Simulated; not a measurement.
# ThTl3: how the settings move a relaxation

How sensitive is a relaxation of ThTl3 to its settings? A reference run comes first, then one run with altered input.

Method: reference: DFT, r2SCAN, PAW with the program's default frozen-core files, scalar-relativistic; relaxation of atoms.

### 1 The system as given

The structure is cubic, space group Pm-3m (No. 221). Conventional cell: a = 4.748 Å, b = 4.748 Å, c = 4.748 Å, α = 90.00°, β = 90.00°, γ = 90.00°. Th (site symmetry m-3m) has 12 Tl at 3.36 Å as nearest neighbours. Around Tl (site symmetry 4/mmm) lie 4 Th at 3.36 Å and 8 Tl at 3.36 Å.

As a file:

```cif
data_structure
_symmetry_space_group_name_H-M 'P 1'
_symmetry_Int_Tables_number 1
_cell_length_a 4.7480
_cell_length_b 4.7480
_cell_length_c 4.7480
_cell_angle_alpha 90.000
_cell_angle_beta 90.000
_cell_angle_gamma 90.000
_cell_volume 107.04
loop_
_atom_site_label
_atom_site_type_symbol
_atom_site_fract_x
_atom_site_fract_y
_atom_site_fract_z
_atom_site_occupancy
Th1 Th 0.00000 0.00000 0.00000 1
Tl1 Tl 0.00000 0.50000 0.50000 1
Tl2 Tl 0.50000 0.00000 0.50000 1
Tl3 Tl 0.50000 0.50000 0.00000 1
```

### 2 The reference run

Input file input.yaml:

```yaml
crystal:
  lattice:
    - [4.748, 0.0, 0.0]
    - [0.0, 4.748, 0.0]
    - [0.0, 0.0, 4.748]
  atoms:
    - { symbol: Th, position: [0.0, 0.0, 0.0] }
    - { symbol: Tl, position: [0.0, 0.5, 0.5] }
    - { symbol: Tl, position: [0.5, 0.0, 0.5] }
    - { symbol: Tl, position: [0.5, 0.5, 0.0] }
kpoints:
  mp_grid: { grid: [8, 8, 8] }
scf:
  occupations: { method: fermi_dirac, width: 0.1 }
hamiltonian:
  xc: r2scan
  pseudopotentials: { kind: paw }
relax:
  f_tol: 0.002
  max_steps: 80
output:
  forces: true
  stress: true
  write_density: true
  write_potential: true
  elf: true
  volumetric_format: npy
```

Run with:

```console
> dft run input.yaml --threads 2 --pin off --max-ram 6144MiB --backend cpu --events-out ev --progress --plain --runs-dir out
```

From the output:

```text
[...]
Basis set: ecut = 500 eV, 2721 PW (Γ), exchange–correlation on 144×144×144 points (64 copies of the dense FFT grid, shifted against one another)
[...]
k-points: 35 of 512
[...]
SCF iter   1: F=—  HF=-47621.232592 eV  |F-HF|=—  |Δ(HF+E_count)|=         —  Δρ=1.05e-2  dr2=1.74e-1  dr2_τ=4.61e-2  ethr=1.77e-3  ⟨swp⟩=5.1  Hψ=4462  notcnv=0
preconditioner: auto → Kerker (q_TF=auto, 2.411 Å⁻¹)  [metal: Δε(μ)=0.041 eV  Ē_g=12.555 eV  σ=0.100 eV  W_gap=0.10  n_scr=26 (ndim 8)  ℏωp=25.1 eV  f_vac=0.000  D(μ)=2.10/eV (n_scr^D=18)]
SCF iter   2: F=—  HF=-47621.257444 eV  |F-HF|=—  |Δ(HF+E_count)|=   2.49e-2  Δρ=4.41e-3  dr2=3.85e-2  dr2_τ=2.35e-3  ethr=3.42e-4  ⟨swp⟩=2.2  Hψ=2424  notcnv=0
[...]
relax step   1: F+E_penalty+E_count = -47621.24857149 eV  Δ(F+E_penalty+E_count) = +0.000e0 eV  max|allowed force component| = 2.863e-29 eV/Å  Δτ_max = 0.0000 Å  (8 SCF iters, accepted)
[...]
SCF iter   1: F=—  HF=-47621.248571 eV  |F-HF|=—  |Δ(HF+E_count)|=         —  Δρ=3.27e-6  dr2=1.79e-8  dr2_τ=3.83e-10  ethr=3.50e-11  ⟨swp⟩=1.0  Hψ=4730  notcnv=0
[...]
SCF iter   2: F=-47621.248571 eV  HF=-47621.248571 eV  |F-HF|=3.17e-9  |Δ(HF+E_count)|=   8.07e-9  Δρ=2.39e-6  dr2=9.94e-9  dr2_τ=1.27e-10  ethr=3.50e-11  ⟨swp⟩=7.1  Hψ=6030  notcnv=0
[...]
SCF converged after 2 iterations
Free energy (F): -47621.248571 eV
[...]
E sigma→0 (E₀):  -47621.212402 eV
[...]
Fermi energy:    13.534971 eV
[...]
  P = ⅓ Tr σ = 2.6221 GPa (26.221 kbar)
[...]
--- Relaxed structure (1 steps of the walk, 1 accepted, 0 SCFs on fresh bases) ---
[...]
```

Run time: 22 s. Hardware: 2 threads of Arm Neoverse V1, shared host; peak memory 0.7 GiB.

### 3 Variant: mp_grid.shift [0.5, 0.5, 0.5], eigensolver.kind davidson

input.yaml: that of step 2 with these lines changed.

```diff
@@ -11,5 +11,6 @@
 kpoints:
-  mp_grid: { grid: [8, 8, 8] }
+  mp_grid: { grid: [8, 8, 8], shift: [0.5, 0.5, 0.5] }
 scf:
   occupations: { method: fermi_dirac, width: 0.1 }
+  eigensolver: { kind: davidson }
 hamiltonian:
@@ -23,5 +24 @@
   stress: true
-  write_density: true
-  write_potential: true
-  elf: true
-  volumetric_format: npy
```

Run with:

```console
> dft run input.yaml --threads 2 --pin off --max-ram 6144MiB --backend cpu --events-out ev --progress --plain --runs-dir out
```

Output, cut to the lines that bear on the results:

```text
Warning: output.stress: scf.convergence.dr2_threshold = 1e-7 eV (the SCF's general default) is looser than the 4e-10 eV advised for a printed stress (1e-10 eV for each atom of the cell: 4). What an SCF threshold leaves in a stress goes as its square root, and in the free energy as the [...]
Pseudopotentials: kind: paw
Pseudopotential: Th, paw, valence charge 12, recommended cutoff 500 eV (meta_gga), Th.paw
Pseudopotential: Tl, paw, valence charge 13, recommended cutoff 500 eV (meta_gga), Tl.paw
Functional definition: r2SCAN
[...]
Crystal: 4 atoms, lattice volume = 107.037 Å³
Basis set: ecut = 500 eV, 2721 PW (Γ), exchange–correlation on 144×144×144 points (64 copies of the dense FFT grid, shifted against one another)
Bands: 31, of which v1, the nominal top of the filled ones, is band 26 counted from 1 (25 counted from 0)
Symmetry: 48 space group operations
Space group: Pm-3m (ITA 221), of the structure as read, at distance tolerance 4.7e-5 Å
k-points: 20 of 512
[...]
SCF iter   1: F=—  HF=-47621.247662 eV  |F-HF|=—  |Δ(HF+E_count)|=         —  Δρ=1.03e-2  dr2=1.67e-1  dr2_τ=4.32e-2  ethr=1.77e-3  ⟨swp⟩=5.5  Hψ=2952  notcnv=0
[...]
relax step   1: F+E_penalty+E_count = -47621.26665469 eV  Δ(F+E_penalty+E_count) = +0.000e0 eV  max|allowed force component| = 2.883e-29 eV/Å  Δτ_max = 0.0000 Å  (9 SCF iters, accepted)
[...]
SCF iter   2: F=-47621.266655 eV  HF=-47621.266655 eV  |F-HF|=1.19e-9  |Δ(HF+E_count)|=   2.07e-9  Δρ=1.10e-6  dr2=1.44e-9  dr2_τ=2.85e-11  ethr=5.01e-12  ⟨swp⟩=3.0  Hψ=1254  notcnv=0
[...]
SCF converged after 2 iterations
Free energy (F): -47621.266655 eV
[...]
E sigma→0 (E₀):  -47621.233320 eV
Entropy (-TS):   -0.066670 eV (-16.667 meV/atom)
Fermi energy:    13.496494 eV
[...]
--- Forces (eV/Å), atoms counted from 1 ---
  atom   1  Th    -0.00000000     0.00000000    -0.00000000
  atom   2  Tl     0.00000000     0.00000000     0.00000000
  atom   3  Tl     0.00000000    -0.00000000     0.00000000
  atom   4  Tl     0.00000000    -0.00000000     0.00000000
[...]
--- Stress (GPa, compression-positive) ---
        2.601274       0.000000       0.000000
        0.000000       2.601274       0.000000
        0.000000       0.000000       2.601274
  P = ⅓ Tr σ = 2.6013 GPa (26.013 kbar)
--- Relaxed structure (1 steps of the walk, 1 accepted, 0 SCFs on fresh bases) ---
  F+E_penalty+E_count = -47621.26665469 eV   max|allowed force component| = 2.883e-29 eV/Å
  atoms:
    - { symbol: Th, position: [0.0, 0.0, 0.0] }
    - { symbol: Tl, position: [0.0, 0.5, 0.5] }
    - { symbol: Tl, position: [0.5, 0.0, 0.5] }
    - { symbol: Tl, position: [0.5, 0.5, 0.0] }
```

Wall time 11 s (2 threads of Arm Neoverse V1, shared host); peak memory 0.62 GiB.

Changing the k-point mesh and solver moves the energy by -4.5 meV/atom. Sampling errors of the energy have no fixed sign. Of the settings changed, the mesh is the one that moves energies this far.

### 4 Side by side

```
                                                        run     ending  energy change  pressure (GPa)  gap (eV)  force (eV/Å)  cycles  time
                                                  reference  converged              0             2.6      0.00          0.00      10  22 s
1: mp_grid.shift [0.5, 0.5, 0.5], eigensolver.kind davidson  converged  -4.5 meV/atom             2.6      0.00          0.00      11  11 s
```

Times don't compare one to one where runs were asked for different outputs or read a saved state (see the inputs); cycles may leave out searches for a lower state.

**Reading.** Changing the k-point mesh and solver moves the energy by -4.5 meV/atom. The energy is not variational in the mesh, so the sign tells nothing. Of the settings changed, the mesh is the one that moves energies this far. Symmetry fixes the atoms and the cell is held, so no setting can move this relaxation. 
